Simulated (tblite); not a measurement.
**One shape, several levels: C2H4BFS (SMILES CC1SB1F)**

Wanted: a comparison of 3 runs (GFN1-xTB, GFN2-xTB, IPEA1-xTB) of C2H4BFS. Input form: an ASE script.

The results are computed with tblite 0.8.0.

33 further runs of the same task are left out: 33 set aside as unsound or not needed.

## (1) Starting point

C2H4BFS has 9 atoms, charge 0, and is taken as a singlet. As SMILES, `CC1SB1F`. The C1–C2 distance was set to 1.964 Å, away from the relaxed value.

Bond lengths: C2–S3 1.896 Å, C2–B4 1.535 Å, S3–B4 1.739 Å, B4–F5 1.310 Å, C1–H6 1.088 Å, C1–H7 1.087 Å, C1–H8 1.089 Å, C2–H9 1.086 Å. Angles: C2–S3–B4 49.7°, S3–C2–B4 59.8°, C2–B4–S3 70.4°, C2–B4–F5 148.0°, S3–B4–F5 141.5°, S3–C2–H9 110.0°, B4–C2–H9 120.4°, H6–C1–H7 108.7°, H6–C1–H8 108.5°, H7–C1–H8 108.6°. A long bond or contact: C1–C2 1.964 Å.

## (2) Energy and gradient at GFN1-xTB (run 1)

The input, start.xyz:

```xyz
9

C     -0.586699    -1.381937    -0.538595
C     -0.174940     0.273550     0.435410
S      1.591060     0.411490     1.110910
B      0.761590     1.378780    -0.072830
F      0.944940     2.398810    -0.874650
H     -0.676969    -2.223177     0.146165
H      0.186411    -1.607947    -1.269055
H     -1.534019    -1.257987    -1.061845
H     -0.891460     0.480320     1.225430
```

The input, job.py:

```python
import json
import numpy as np
from ase.io import read
from tblite.ase import TBLite
from ase.units import Hartree
from ase.units import Debye

atoms = read("start.xyz")
start = atoms.get_positions()

atoms.calc = TBLite(method="GFN1-xTB", accuracy=0.1)
print(f"E: {atoms.get_potential_energy() / Hartree:.6f} Eh")
print(f"Dipole: {np.linalg.norm(atoms.get_dipole_moment()) / Debye:.4f} D")
for a, q in zip(atoms, atoms.get_charges()):
    print(f"{a.symbol}{a.index + 1} {q:+.4f}")
print("Forces (eV/angstrom):")
for a, F in zip(atoms, atoms.get_forces()):
    print(f"{a.symbol:<2} {F[0]:11.6f} {F[1]:11.6f} {F[2]:11.6f}")
json.dump(dict(energy=atoms.get_potential_energy(), forces=atoms.get_forces().tolist(), dipole=atoms.get_dipole_moment().tolist(), charges=atoms.get_charges().tolist(),
               symbols=atoms.get_chemical_symbols(), start=start.tolist(), final=atoms.positions.tolist()), open("results.json", "w"))
```

Started as:

```
$ python job.py
```

Output:

```text
------------------------------------------------------------
  cycle        total energy    energy error   density error
------------------------------------------------------------
      1     -16.52061544003  -1.6651369E+01   5.7037033E-01
      2     -16.59378840897  -7.3172969E-02   3.5113542E-01
      3     -16.58583286872   7.9555403E-03   1.4307802E-01
      4     -16.60296541320  -1.7132544E-02   3.6457559E-02
      5     -16.60435577030  -1.3903571E-03   9.0064437E-03
      6     -16.60448625573  -1.3048542E-04   2.6065380E-03
      7     -16.60449689840  -1.0642675E-05   6.1134333E-04
      8     -16.60449647585   4.2255494E-07   8.2784048E-04
      9     -16.60449760164  -1.1257885E-06   1.2713038E-04
     10     -16.60449762267  -2.1031013E-08   1.8312828E-06
------------------------------------------------------------

 total:                                   0.011 sec
E: -16.604498 Eh
Dipole: 0.9847 D
C1 -0.0934
C2 -0.0897
S3 -0.1453
B4 +0.4514
F5 -0.2679
H6 +0.0367
H7 +0.0344
H8 +0.0331
H9 +0.0408
Forces (eV/angstrom):
C     0.584527    2.830683    1.620267
C    -0.064776   -2.798283   -1.780404
S    -0.306741   -0.305291   -0.073025
B    -0.424704   -0.796103    0.203184
F    -0.037860    0.314915   -0.330255
H     0.122960    0.393139    0.277201
H     0.169968    0.407539    0.216372
H     0.090266    0.370696    0.211604
H    -0.133639   -0.417295   -0.344944
```

Wall time 1.7 s (1 thread of Intel Xeon at 2.50GHz (Skylake/Cascade Lake), shared host); peak memory 0.091 GiB.

## (3) Energy and forces at GFN2-xTB (run 2)

start.xyz is that of step 2.

The input, xtb_job.py:

```python
import json
import numpy as np
from ase.io import read
from tblite.ase import TBLite
from ase.units import kcal, mol as mol_
from ase.units import Debye

system = read("start.xyz")
start = system.get_positions()

system.calc = TBLite(method="GFN2-xTB", accuracy=0.1)
print(f"Potential energy: {system.get_potential_energy() / (kcal / mol_):.6f} kcal/mol")
print(f"Dipole: {np.linalg.norm(system.get_dipole_moment()) / Debye:.4f} D")
for a, q in zip(system, system.get_charges()):
    print(f"{a.symbol}{a.index + 1} {q:+.4f}")
print("Forces (eV/angstrom):")
for a, F in zip(system, system.get_forces()):
    print(f"{a.symbol:<2} {F[0]:11.6f} {F[1]:11.6f} {F[2]:11.6f}")
json.dump(dict(energy=system.get_potential_energy(), forces=system.get_forces().tolist(), dipole=system.get_dipole_moment().tolist(), charges=system.get_charges().tolist(),
               symbols=system.get_chemical_symbols(), start=start.tolist(), final=system.positions.tolist()), open("results.json", "w"))
```

Started as:

```
$ python xtb_job.py
```

Output:

```text
------------------------------------------------------------
  cycle        total energy    energy error   density error
------------------------------------------------------------
      1     -15.29263914191  -1.5413893E+01   2.5441546E-01
      2     -15.40876412350  -1.1612498E-01   1.8501383E-01
      3     -15.46078638069  -5.2022257E-02   1.0551007E-01
      4     -15.49460599608  -3.3819615E-02   2.9979020E-02
      5     -15.49752699460  -2.9209985E-03   1.9461498E-02
      6     -15.49917623770  -1.6492431E-03   1.0024714E-02
      7     -15.49980571851  -6.2948081E-04   3.3553068E-03
      8     -15.49981251556  -6.7970535E-06   7.1272858E-04
      9     -15.49981279944  -2.8388058E-07   4.6960572E-04
     10     -15.49981407583  -1.2763879E-06   1.3754727E-04
     11     -15.49981412722  -5.1391401E-08   5.8107317E-05
     12     -15.49981414395  -1.6735699E-08   1.0603843E-05
     13     -15.49981414377   1.8428281E-10   5.2284337E-06
     14     -15.49981414393  -1.6145130E-10   2.5742733E-06
     15     -15.49981414400  -6.7974071E-11   1.9410275E-07
------------------------------------------------------------

 total:                                   0.013 sec
Potential energy: -9726.280219 kcal/mol
Dipole: 1.9429 D
C1 -0.1082
C2 -0.0902
S3 -0.1934
B4 +0.4198
F5 -0.2356
H6 +0.0542
H7 +0.0470
H8 +0.0480
H9 +0.0585
Forces (eV/angstrom):
C     0.537589    2.583381    1.504145
C    -0.190284   -2.815016   -1.762438
S    -0.401973   -0.279582   -0.085952
B    -0.372466   -0.402252   -0.269802
F    -0.008926   -0.055380    0.035348
H     0.161468    0.554948    0.269119
H     0.123334    0.501394    0.329132
H     0.200385    0.462772    0.316737
H    -0.049127   -0.550265   -0.336289
```

Run time: 1.7 s. Hardware: 1 thread of Intel Xeon at 2.50GHz (Skylake/Cascade Lake), shared host; peak memory 0.086 GiB.

## (4) Energy and forces at IPEA1-xTB (run 3)

The input, calc.py:

```python
"""IPEA1-xTB energy and gradient with ASE"""
import json
import numpy as np
from ase import Atoms
from ase.units import Bohr
from tblite.ase import TBLite
from ase.units import Hartree
from ase.units import Debye

atoms = Atoms(["C", "C", "S", "B", "F", "H", "H", "H", "H"], positions=Bohr * np.array([
    [-1.108700, -2.611482, -1.017797],
    [-0.330589, 0.516935, 0.822806],
    [3.006668, 0.777603, 2.099316],
    [1.439197, 2.605517, -0.137629],
    [1.785678, 4.533094, -1.652849],
    [-1.279286, -4.201196, 0.276212],
    [0.352266, -3.038579, -2.398166],
    [-2.898876, -2.377251, -2.006596],
    [-1.684615, 0.907673, 2.315727],
]))
start = atoms.get_positions()

atoms.calc = TBLite(
    method="IPEA1-xTB",
    multiplicity=1,
    accuracy=0.1,
    spin_polarization=1.0,
    verbosity=0,
)
print(f"E: {atoms.get_potential_energy() / Hartree:.6f} Eh")
print(f"Dipole: {np.linalg.norm(atoms.get_dipole_moment()) / Debye:.4f} D")
print("Charges:", np.round(atoms.get_charges(), 4))
print("Forces (eV/angstrom):")
for a, F in zip(atoms, atoms.get_forces()):
    print(f"{a.symbol:<2} {F[0]:11.6f} {F[1]:11.6f} {F[2]:11.6f}")
json.dump(dict(energy=atoms.get_potential_energy(), forces=atoms.get_forces().tolist(), dipole=atoms.get_dipole_moment().tolist(), charges=atoms.get_charges().tolist(),
               symbols=atoms.get_chemical_symbols(), start=start.tolist(), final=atoms.positions.tolist()), open("results.json", "w"))
```

Started as:

```
$ python calc.py
```

Output:

```text
E: -17.759443 Eh
Dipole: 2.1020 D
Charges: [-0.0574 -0.0255 -0.095   0.1032 -0.1133  0.0451  0.0402  0.0381  0.0644]
Forces (eV/angstrom):
C     0.943484    3.885054    2.288325
C    -1.440763   -4.000483   -3.130766
S     0.702112   -0.571390    0.604637
B    -0.855450   -0.141393   -0.798674
F     0.106202   -0.192141    0.174965
H     0.194486    0.543120    0.490817
H     0.258430    0.588612    0.286543
H     0.110112    0.611002    0.304557
H    -0.018613   -0.722380   -0.220404
```

Run time: 0.57 s. Hardware: 1 thread of Intel Xeon at 2.50GHz (Skylake/Cascade Lake), shared host.

## (5) All runs side by side

| run | level | spin polarization | energy (Eh) | dipole moment (D) | largest force (eV/Å) | wall time |
| --- | --- | --- | --- | --- | --- | --- |
| 1 | GFN1-xTB | – | -16.604497 | 0.98 | 3.317 | 1.7 s |
| 2 | GFN2-xTB | – | -15.499814 | 1.94 | 3.327 | 1.7 s |
| 3 | IPEA1-xTB | 1 | -17.759442 | 2.10 | 5.280 | 0.57 s |

## (6) Summary of results

| quantity | value |
| --- | --- |
| run 3: total energy | -17.75944 Eh |
| run 3: dipole moment | 2.10 D |
| run 3: largest force on an atom | 5.280 eV/Å |

In words: The dipole moment (its size) runs from 0.98 D (GFN1-xTB) to 2.10 D (IPEA1-xTB). Force-field and semi-empirical energies have zeros of their own, so their totals don't compare. All runs together took 3.9 s, the longest 1.7 s.
